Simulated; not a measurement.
**C2H6Si2: an energy map over angle C1–Si2–C3 and change of the bonds Si2–C1, Si2–C3, all alike**

A grid of calculations on C2H6Si2, SMILES C#[Si]C[SiH3], to see where the energy is lowest and how it rises around there.

Program: an electronic-structure code. Level of theory: RKS PBE0-D4/def2-TZVP. These are calculated values, not measurements.

**1. Where the work starts**

10 atoms, charge 0, spin multiplicity 1.

Atoms are counted from 1 here; the program's logs count them from 0.

Bond lengths: C1–Si2 1.658 Å, C1–H5 1.097 Å, Si2–C3 1.889 Å, C3–Si4 1.908 Å, C3–H6 1.110 Å, C3–H7 1.110 Å, Si4–H8 1.500 Å, Si4–H9 1.500 Å, Si4–H10 1.508 Å. Angles: Si2–C1–H5 148.5°, C1–Si2–C3 131.7°, Si2–C3–Si4 110.6°, Si2–C3–H6 108.8°, Si2–C3–H7 109.0°, Si4–C3–H6 110.7°, Si4–C3–H7 110.7°, H6–C3–H7 107.0°, C3–Si4–H8 109.4°, C3–Si4–H9 109.4°, C3–Si4–H10 109.2°, H8–Si4–H9 110.4°, H8–Si4–H10 109.1°, H9–Si4–H10 109.2°.

Geometry (Å):

```
C    -1.93178    1.14295   -1.11165
Si   -0.27976    1.27770   -1.12740
C     1.06753    0.33358   -0.19862
Si    0.29917   -1.02933    0.89273
H    -2.90240    1.49395   -1.48408
H     1.64647    1.05102    0.42029
H     1.77388   -0.10450   -0.93471
H    -0.45122   -1.99825    0.02730
H    -0.62120   -0.40336    1.89853
H     1.39929   -1.76375    1.61762
```

This geometry comes from a loose relaxation at PBE in a small basis, which is not shown.

**2. Geometry optimisation**

input.yaml

```yaml
crystal:
  periodic: [false, false, false]
  atoms:
    - { symbol: C, position_ang: [-1.931776, 1.142945, -1.111649] }
    - { symbol: Si, position_ang: [-0.279759, 1.277697, -1.127399] }
    - { symbol: C, position_ang: [1.067532, 0.333581, -0.198621] }
    - { symbol: Si, position_ang: [0.299167, -1.029334, 0.892727] }
    - { symbol: H, position_ang: [-2.902399, 1.493951, -1.484079] }
    - { symbol: H, position_ang: [1.64647, 1.051015, 0.420292] }
    - { symbol: H, position_ang: [1.773877, -0.104502, -0.934708] }
    - { symbol: H, position_ang: [-0.45122, -1.998249, 0.027302] }
    - { symbol: H, position_ang: [-0.621197, -0.403358, 1.89853] }
    - { symbol: H, position_ang: [1.399294, -1.763746, 1.617615] }
basis:
  gaussian: { orbitals: def2-TZVP }
hamiltonian:
  xc: pbe0
  dispersion: d4
output:
  forces: true
relax:
  f_tol: 0.003
  max_steps: 120
```

Started as:

```bash
$ dft run input.yaml --threads 1 --pin off --max-ram 2560MiB --backend cpu --events-out ev --progress --plain --runs-dir out
```

Output (excerpt; [...] marks lines left out):

```text
Warning: RAYON_NUM_THREADS=1 ignored (pool sized by the plan → 1); use --threads N
[...]
Functional definition: PBE0
[...]
1160 factors; their error is unknown
[...]
mean field -17914.94411209 eV, -658.3620529339 hartree, gradient 6.3e-5 eV, S^2 0.000000; 0 other end points of the search recorded, 0 dependent functions left out
[...]
reference -17914.94414554 eV, -658.3620541635 hartree; 23, 23 occupied and 149, 149 virtual orbitals, 1160 factors
relax step   1: F+E_penalty+E_count = -17915.14780737 eV  Δ(F+E_penalty+E_count) = +0.000e0 eV  max|allowed force component| = 6.130e-1 eV/Å  Δτ_max = 0.0000 Å  (30 SCF iters, accepted)
[...]
relax step   3: F+E_penalty+E_count = -17915.19264825 eV  Δ(F+E_penalty+E_count) = -5.832e-3 eV  max|allowed force component| = 5.989e-2 eV/Å  Δτ_max = 0.0165 Å  (36 SCF iters, accepted)
[...]
relax step   5: F+E_penalty+E_count = -17915.19347735 eV  Δ(F+E_penalty+E_count) = -8.291e-4 eV  max|allowed force component| = 1.481e-2 eV/Å  Δτ_max = 0.0099 Å  (36 SCF iters, accepted)
[...]
relax step   7: F+E_penalty+E_count = -17915.19359486 eV  Δ(F+E_penalty+E_count) = +3.017e-6 eV  max|allowed force component| = 1.166e-2 eV/Å  Δτ_max = 0.0083 Å  (36 SCF iters, rejected (line search))
[...]
relax step   8: F+E_penalty+E_count = -17915.19362417 eV  Δ(F+E_penalty+E_count) = -2.629e-5 eV  max|allowed force component| = 5.042e-3 eV/Å  Δτ_max = 0.0033 Å  (36 SCF iters, accepted)
[...]
relax step   9: F+E_penalty+E_count = -17915.19363357 eV  Δ(F+E_penalty+E_count) = -9.403e-6 eV  max|allowed force component| = 1.359e-3 eV/Å  Δτ_max = 0.0025 Å  (36 SCF iters, accepted)
1160 factors; their error is unknown
[...]
mean field -17914.98842920 eV, -658.3636815579 hartree, gradient 2.8e-5 eV, S^2 0.000000; 1 other end points of the search recorded, 0 dependent functions left out
[...]
reference -17914.98846247 eV, -658.3636827804 hartree; 23, 23 occupied and 149, 149 virtual orbitals, 1160 factors
Total energy: -17915.19366683 eV, -658.3712239017 hartree
Atom 0 at    -1.910608     1.137484    -1.111845 Å, force    -0.000122    -0.000215     0.000293 eV/Å
Atom 1 at    -0.283721     1.256707    -1.099453 Å, force     0.001359    -0.000154     0.000549 eV/Å
Atom 2 at     1.057796     0.329442    -0.193697 Å, force    -0.000948     0.000092    -0.000238 eV/Å
Atom 3 at     0.297172    -1.018605     0.884700 Å, force     0.000188     0.000043    -0.000081 eV/Å
Atom 4 at    -2.867278     1.476143    -1.474845 Å, force    -0.000624     0.000126    -0.000620 eV/Å
Atom 5 at     1.627161     1.037937     0.414032 Å, force     0.000178    -0.000178    -0.000076 eV/Å
Atom 6 at     1.746337    -0.100796    -0.925921 Å, force    -0.000115     0.000206     0.000091 eV/Å
Atom 7 at    -0.446226    -1.972653     0.028351 Å, force    -0.000239     0.000014     0.000005 eV/Å
Atom 8 at    -0.606148    -0.398941     1.882705 Å, force     0.000011     0.000048     0.000162 eV/Å
Atom 9 at     1.385505    -1.746717     1.595983 Å, force     0.000312     0.000019    -0.000085 eV/Å
Dipole moment:     0.501864    -0.030474     0.065302 e Å
```

It took 79 s on 1 thread of Arm Neoverse V1, shared host; peak memory 0.36 GiB.

Along the way:

```csv
step,energy from step 1 (eV),largest force component (eV/Å)
1,0.0000,0.6130
2,-0.0390,0.3031
3,-0.0448,0.0599
4,-0.0441,0.2809
5,-0.0457,0.0148
6,-0.0458,0.0170
7,-0.0458,0.0117
8,-0.0458,0.0050
9,-0.0458,0.0014
```

Close pairs (by a distance rule), those that changed most:

```csv
bond,before (Å),after (Å),change (Å)
C1–Si2,1.658,1.631,-0.026
Si2–C3,1.889,1.865,-0.024
C3–Si4,1.908,1.886,-0.021
C1–H5,1.097,1.078,-0.019
Si4–H8,1.500,1.482,-0.018
Si4–H9,1.500,1.482,-0.018
Si4–H10,1.508,1.490,-0.018
C3–H6,1.110,1.093,-0.017
```

**3. Setting up the map**

- angle C1–Si2–C3: 9 values from 88.2 to 178.2 °
- change of the bonds Si2–C1, Si2–C3, all alike: 9 values from −0.192 to 0.297 Å

Nothing else is relaxed (all other coordinates rigid). Energies count from the relaxed molecule at the same level. Points are written as (first, second).

Of the runs on the grid, 3 are shown in the steps below; the others differ only in the two coordinates.

**4. Point (133.2°, −0.070 Å)**

input.yaml

```yaml
crystal:
  periodic: [false, false, false]
  atoms:
    - { symbol: C, position_ang: [-1.840797, 1.142592, -1.111306] }
    - { symbol: Si, position_ang: [-0.283721, 1.256707, -1.099453] }
    - { symbol: C, position_ang: [1.007448, 0.36423, -0.22768] }
    - { symbol: Si, position_ang: [0.246812, -0.983814, 0.850713] }
    - { symbol: H, position_ang: [-2.79747, 1.481246, -1.474302] }
    - { symbol: H, position_ang: [1.576813, 1.072722, 0.380052] }
    - { symbol: H, position_ang: [1.69599, -0.066011, -0.959901] }
    - { symbol: H, position_ang: [-0.496587, -1.937858, -0.005639] }
    - { symbol: H, position_ang: [-0.656509, -0.364145, 1.848715] }
    - { symbol: H, position_ang: [1.335138, -1.711931, 1.562001] }
basis:
  gaussian: { orbitals: def2-TZVP }
hamiltonian:
  xc: pbe0
  dispersion: d4
output:
  forces: true
```

Started as:

```bash
$ dft run input.yaml --threads 1 --pin off --max-ram 2560MiB --backend cpu --events-out ev --progress --plain --runs-dir out
```

Output (excerpt; [...] marks lines left out):

```text
Warning: RAYON_NUM_THREADS=1 ignored (pool sized by the plan → 1); use --threads N
[...]
Functional definition: PBE0
[...]
1160 factors; their error is unknown
[...]
mean field -17914.81583961 eV, -658.3573390072 hartree, gradient 1.0e-5 eV, S^2 0.000000; 0 other end points of the search recorded, 0 dependent functions left out
[...]
reference -17914.81587257 eV, -658.3573402187 hartree; 23, 23 occupied and 149, 149 virtual orbitals, 1160 factors
Total energy: -17915.02434879 eV, -658.3650015785 hartree
Atom 0 at    -1.840797     1.142592    -1.111306 Å, force    -3.628150     0.038678    -0.293011 eV/Å
Atom 1 at    -0.283721     1.256707    -1.099453 Å, force     2.416346     0.687299    -0.427040 eV/Å
Atom 2 at     1.007448     0.364230    -0.227680 Å, force     1.032683    -0.495061     0.505475 eV/Å
Atom 3 at     0.246812    -0.983814     0.850713 Å, force     0.002472    -0.028754     0.024936 eV/Å
Atom 4 at    -2.797470     1.481246    -1.474302 Å, force    -0.009462    -0.102429     0.088043 eV/Å
Atom 5 at     1.576813     1.072722     0.380052 Å, force     0.085204    -0.070161     0.040999 eV/Å
Atom 6 at     1.695990    -0.066011    -0.959901 Å, force     0.083634    -0.045178     0.072445 eV/Å
Atom 7 at    -0.496587    -1.937858    -0.005639 Å, force     0.008397     0.008588    -0.005627 eV/Å
Atom 8 at    -0.656509    -0.364145     1.848715 Å, force     0.008808     0.007653    -0.006562 eV/Å
Atom 9 at     1.335138    -1.711931     1.562001 Å, force     0.000069    -0.000633     0.000342 eV/Å
Dipole moment:     0.529638    -0.023334     0.061061 e Å
```

It took 8.1 s on 1 thread of Arm Neoverse V1, shared host; peak memory 0.35 GiB.

That is 0.17 eV from the zero.

**5. Grid point (133.2°, −0.009 Å)**

input.yaml

```yaml
crystal:
  periodic: [false, false, false]
  atoms:
    - { symbol: C, position_ang: [-1.901632, 1.138134, -1.111769] }
    - { symbol: Si, position_ang: [-0.283721, 1.256707, -1.099453] }
    - { symbol: C, position_ang: [1.051315, 0.333908, -0.198062] }
    - { symbol: Si, position_ang: [0.290679, -1.014135, 0.880332] }
    - { symbol: H, position_ang: [-2.858306, 1.476787, -1.474765] }
    - { symbol: H, position_ang: [1.62068, 1.0424, 0.40967] }
    - { symbol: H, position_ang: [1.739858, -0.096333, -0.930282] }
    - { symbol: H, position_ang: [-0.45272, -1.968179, 0.023979] }
    - { symbol: H, position_ang: [-0.612642, -0.394467, 1.878333] }
    - { symbol: H, position_ang: [1.379005, -1.742252, 1.591619] }
basis:
  gaussian: { orbitals: def2-TZVP }
hamiltonian:
  xc: pbe0
  dispersion: d4
output:
  forces: true
```

Started as:

```bash
$ dft run input.yaml --threads 1 --pin off --max-ram 2560MiB --backend cpu --events-out ev --progress --plain --runs-dir out
```

Output (excerpt; [...] marks lines left out):

```text
Warning: RAYON_NUM_THREADS=1 ignored (pool sized by the plan → 1); use --threads N
[...]
Functional definition: PBE0
[...]
1160 factors; their error is unknown
[...]
mean field -17914.98548212 eV, -658.3635732545 hartree, gradient 4.6e-5 eV, S^2 0.000000; 0 other end points of the search recorded, 0 dependent functions left out
[...]
reference -17914.98551535 eV, -658.3635744758 hartree; 23, 23 occupied and 149, 149 virtual orbitals, 1160 factors
Total energy: -17915.19114416 eV, -658.3711311952 hartree
Atom 0 at    -1.901632     1.138134    -1.111769 Å, force    -0.399572     0.007912    -0.035362 eV/Å
Atom 1 at    -0.283721     1.256707    -1.099453 Å, force     0.264874     0.072670    -0.044191 eV/Å
Atom 2 at     1.051315     0.333908    -0.198062 Å, force     0.112203    -0.051098     0.052484 eV/Å
Atom 3 at     0.290679    -1.014135     0.880332 Å, force     0.000276    -0.003936     0.003325 eV/Å
Atom 4 at    -2.858306     1.476787    -1.474765 Å, force    -0.001062    -0.013063     0.010834 eV/Å
Atom 5 at     1.620680     1.042400     0.409670 Å, force     0.010785    -0.009095     0.005071 eV/Å
Atom 6 at     1.739858    -0.096333    -0.930282 Å, force     0.010300    -0.005507     0.009308 eV/Å
Atom 7 at    -0.452720    -1.968179     0.023979 Å, force     0.000822     0.001095    -0.000687 eV/Å
Atom 8 at    -0.612642    -0.394467     1.878333 Å, force     0.001084     0.000994    -0.000676 eV/Å
Atom 9 at     1.379005    -1.742252     1.591619 Å, force     0.000288     0.000028    -0.000106 eV/Å
Dipole moment:     0.505391    -0.029638     0.064825 e Å
```

Run time: 8.1 s. Hardware: 1 thread of Arm Neoverse V1, shared host; peak memory 0.35 GiB.

Energy on the map's scale: 0.0025 eV.

**6. Point (110.7°, 0.236 Å)**

input.yaml

```yaml
crystal:
  periodic: [false, false, false]
  atoms:
    - { symbol: C, position_ang: [-2.091977, 0.849438, -0.873309] }
    - { symbol: Si, position_ang: [-0.283721, 1.256707, -1.099453] }
    - { symbol: C, position_ang: [0.914446, -0.00028, 0.083952] }
    - { symbol: Si, position_ang: [-0.167525, -1.222559, 1.029517] }
    - { symbol: H, position_ang: [-3.126474, 1.037402, -1.110295] }
    - { symbol: H, position_ang: [1.498041, 0.615919, 0.773293] }
    - { symbol: H, position_ang: [1.621348, -0.526579, -0.563075] }
    - { symbol: H, position_ang: [-0.925635, -2.055719, 0.066555] }
    - { symbol: H, position_ang: [-1.091685, -0.477509, 1.916543] }
    - { symbol: H, position_ang: [0.70191, -2.103881, 1.858909] }
basis:
  gaussian: { orbitals: def2-TZVP }
hamiltonian:
  xc: pbe0
  dispersion: d4
output:
  forces: true
```

Started as:

```bash
$ dft run input.yaml --threads 1 --pin off --max-ram 2560MiB --backend cpu --events-out ev --progress --plain --runs-dir out
```

Output (excerpt; [...] marks lines left out):

```text
Warning: RAYON_NUM_THREADS=1 ignored (pool sized by the plan → 1); use --threads N
[...]
Functional definition: PBE0
[...]
1160 factors; their error is unknown
[...]
mean field -17914.00088514 eV, -658.3273899830 hartree, gradient 2.3e-5 eV, S^2 0.000000; 0 other end points of the search recorded, 0 dependent functions left out
[...]
reference -17914.00091829 eV, -658.3273912012 hartree; 23, 23 occupied and 149, 149 virtual orbitals, 1160 factors
Total energy: -17914.20744244 eV, -658.3349808239 hartree
Atom 0 at    -2.091977     0.849438    -0.873309 Å, force     4.846401     0.977903    -0.506473 eV/Å
Atom 1 at    -0.283721     1.256707    -1.099453 Å, force    -3.285330    -2.251133     1.728999 eV/Å
Atom 2 at     0.914446    -0.000280     0.083952 Å, force    -1.099876     0.753830    -0.739976 eV/Å
Atom 3 at    -0.167525    -1.222559     1.029517 Å, force     0.108493     0.283832    -0.237098 eV/Å
Atom 4 at    -3.126474     1.037402    -1.110295 Å, force    -0.309937     0.048492    -0.063331 eV/Å
Atom 5 at     1.498041     0.615919     0.773293 Å, force    -0.097258     0.184060    -0.113492 eV/Å
Atom 6 at     1.621348    -0.526579    -0.563075 Å, force    -0.091284     0.132937    -0.175165 eV/Å
Atom 7 at    -0.925635    -2.055719     0.066555 Å, force    -0.028669    -0.052508     0.019403 eV/Å
Atom 8 at    -1.091685    -0.477509     1.916543 Å, force    -0.032079    -0.027840     0.046117 eV/Å
Atom 9 at     0.701910    -2.103881     1.858909 Å, force    -0.010460    -0.049574     0.041016 eV/Å
Dipole moment:     0.247396     0.037676    -0.011095 e Å
```

It took 8.2 s on 1 thread of Arm Neoverse V1, shared host; peak memory 0.35 GiB.

On the map this point reads 0.99 eV.

**7. Energy over the grid**

81 points were computed. Energies in eV, from the relaxed molecule at the same level:

```csv
"change of the bonds Si2–C1, Si2–C3, all alike (Å) ↓, angle C1–Si2–C3 (°) →",88.2,99.5,110.7,122.0,133.2,144.4,155.7,166.9,178.2
0.297,1.57,1.44,1.43,1.50,1.65,1.85,2.09,2.36,2.63
0.236,1.22,1.04,0.99,1.03,1.15,1.33,1.54,1.77,2.01
0.175,0.95,0.71,0.61,0.61,0.70,0.84,1.02,1.23,1.44
0.114,0.79,0.48,0.32,0.28,0.33,0.44,0.58,0.76,0.94
0.052,0.79,0.39,0.17,0.07,0.08,0.14,0.26,0.40,0.56
−0.009,0.99,0.50,0.20,0.05,0.00,0.03,0.11,0.22,0.37
−0.070,1.47,0.87,0.49,0.27,0.17,0.15,0.19,0.28,0.41
−0.131,2.31,1.60,1.12,0.82,0.66,0.59,0.60,0.66,0.77
−0.192,3.61,2.78,2.19,1.81,1.58,1.46,1.42,1.46,1.55
```

The largest force on an atom (eV/Å) at each point:

| change of the bonds Si2–C1, Si2–C3, all alike (Å) ↓, angle C1–Si2–C3 (°) → | 88.2 | 99.5 | 110.7 | 122.0 | 133.2 | 144.4 | 155.7 | 166.9 | 178.2 |
| --- | --- | --- | --- | --- | --- | --- | --- | --- | --- |
| 0.297 | 5.6 | 5.4 | 5.5 | 5.8 | 6.1 | 6.5 | 6.9 | 7.3 | 7.7 |
| 0.236 | 5.1 | 4.8 | 5.0 | 5.3 | 5.7 | 6.1 | 6.5 | 6.9 | 7.4 |
| 0.175 | 4.2 | 4.1 | 4.1 | 4.5 | 4.9 | 5.4 | 5.8 | 6.2 | 6.7 |
| 0.114 | 3.1 | 3.0 | 2.9 | 3.3 | 3.7 | 4.2 | 4.7 | 5.1 | 5.5 |
| 0.052 | 2.4 | 1.5 | 1.5 | 1.5 | 2.0 | 2.5 | 3.0 | 3.4 | 3.8 |
| −0.009 | 3.5 | 2.5 | 1.7 | 1.0 | 0.4 | 0.3 | 0.7 | 1.1 | 1.5 |
| −0.070 | 6.3 | 5.7 | 4.9 | 4.3 | 3.6 | 3.1 | 2.6 | 2.2 | 1.8 |
| −0.131 | 10.5 | 10.1 | 9.3 | 8.6 | 8.0 | 7.4 | 6.9 | 6.4 | 6.1 |
| −0.192 | 16.0 | 15.9 | 15.1 | 14.4 | 13.6 | 13.0 | 12.5 | 12.1 | 11.8 |

**8. What came out**

| quantity | value |
| --- | --- |
| lowest point | (133.2°, −0.009 Å), 0.0025 eV |
| highest computed point | (88.2°, −0.192 Å), 3.61 eV above the lowest |
| largest force on an atom (eV/Å) | 0.3 at (144.4°, −0.009 Å) to 16.0 at (88.2°, −0.192 Å); 0.4 at the lowest point |
| time for the whole task | 13 min on 1 thread, shared host |

**Reading.** The lowest computed point is at (133.2°, −0.009 Å), 0.0025 eV from the relaxed molecule at the same level. The grid is coarse, so the lowest point of the scanned range may lie between grid points; coordinates that were held can hide deeper minima. The grid shows no other well, apart from its symmetry copies. The highest computed point, (88.2°, −0.192 Å), lies 3.61 eV above the lowest. Round the minimum the valley is somewhat tilted: raising angle C1–Si2–C3 shifts the best value of the second coordinate downwards (coupling k₁₂/√(k₁₁k₂₂) about 0.4).
